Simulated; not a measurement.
## H5NSn, SMILES [NH2][SnH3]: vertical and adiabatic energies of changing the electron count, step by step

Computed with the DFT code, driven from Python.

Interactive session:
```pycon
>>> import itertools
>>> import warnings
>>> import dft
>>> from ase.data import atomic_numbers, covalent_radii
>>> import numpy as np
>>> BASIS = "def2-SVP"
>>> XC = "b3lyp"
>>> CHARGE = 1
>>> warnings.simplefilter("ignore", dft.DeckWarning)
>>> h5nsn = (
...     dft.Crystal.molecule()
...     .atom("N", (-0.5203, -1.2738, 0.1235))
...     .atom("Sn", (0.07, 0.7096, -0.1412))
...     .atom("H", (0.0241, -1.8277, -0.4843))
...     .atom("H", (-0.3087, -1.4682, 1.1049))
...     .atom("H", (-0.1205, 1.1707, -1.8342))
...     .atom("H", (-0.8731, 1.7918, 0.8771))
...     .atom("H", (1.7898, 0.8296, 0.3085))
... )
>>> setup = h5nsn.calculation().basis(gaussian=BASIS).functional(XC)
>>> symbols = [site.symbol for site in h5nsn.cartesian_sites]
>>> start = np.array([site.position_ang for site in h5nsn.cartesian_sites], dtype=float)
>>> summary = setup.relax(force_tolerance=0.01, max_steps=100).run(threads=1, backend="cpu").report
>>> end = np.array(summary["positions_ang"])
>>> minimum = dft.Crystal.molecule()
>>> for symbol, place in zip(symbols, end):
...     minimum = minimum.atom(symbol, place.tolist())
...
>>> ion = (
...     minimum.calculation()
...     .basis(gaussian=BASIS)  # the orbital basis, by name
...     .functional(XC)
...     .charge(CHARGE)  # electrons removed from the neutral system
...     .spin("collinear", total=1)  # two spin channels
... )
>>> vertical = ion.run(threads=1, backend="cpu").report
>>> settled = ion.relax(force_tolerance=0.01, max_steps=80).run(threads=1, backend="cpu").report
>>> print(f"vertical ionisation energy   {vertical['free_energy_ev'] - summary['free_energy_ev']:.3f} eV")
vertical ionisation energy   9.317 eV
>>> print(f"adiabatic, no zero point     {settled['free_energy_ev'] - summary['free_energy_ev']:.3f} eV")
adiabatic, no zero point     8.501 eV
>>> print(f"relaxation energy of the ion {vertical['free_energy_ev'] - settled['free_energy_ev']:.3f} eV")
relaxation energy of the ion 0.816 eV
>>> ionised = np.array(settled["positions_ang"])
>>> # pairs closer than 1.2 times the sum of covalent radii, before or after
>>> radius = [covalent_radii[atomic_numbers[s]] for s in symbols]
>>> span = lambda where, i, j: np.linalg.norm(where[i] - where[j])
>>> bonded = [(i, j) for i, j in itertools.combinations(range(len(symbols)), 2) if min(span(end, i, j), span(ionised, i, j)) < 1.2 * (radius[i] + radius[j])]
>>> print("pair        before    after (A)")
pair        before    after (A)
>>> for i, j in bonded:
...     print(f"{symbols[i]}{i}-{symbols[j]}{j}".ljust(10), f"{span(end, i, j):8.4f} {span(ionised, i, j):8.4f}")
...
N0-Sn1       2.0653   2.2512
N0-H2        1.0213   1.0322
N0-H3        1.0213   1.0322
Sn1-H4       1.7178   1.6981
Sn1-H5       1.7177   1.6982
Sn1-H6       1.7315   1.7044
```

Caveats:
- The energies are electronic: no zero-point or thermal terms, and the basis set is short of its limit. The product may relax into another structure. Each relaxation finds its nearest minimum, which needn't be the lowest.
- def2 sets replace the cores of elements past krypton by effective core potentials.
- b3lyp holds the VWN-RPA fit, as in Gaussian; the form of ORCA and Turbomole is b3lyp5.
- It ran for 43 s on 1 thread of Arm Neoverse V2 (shared host), peak memory 0.24 GiB.
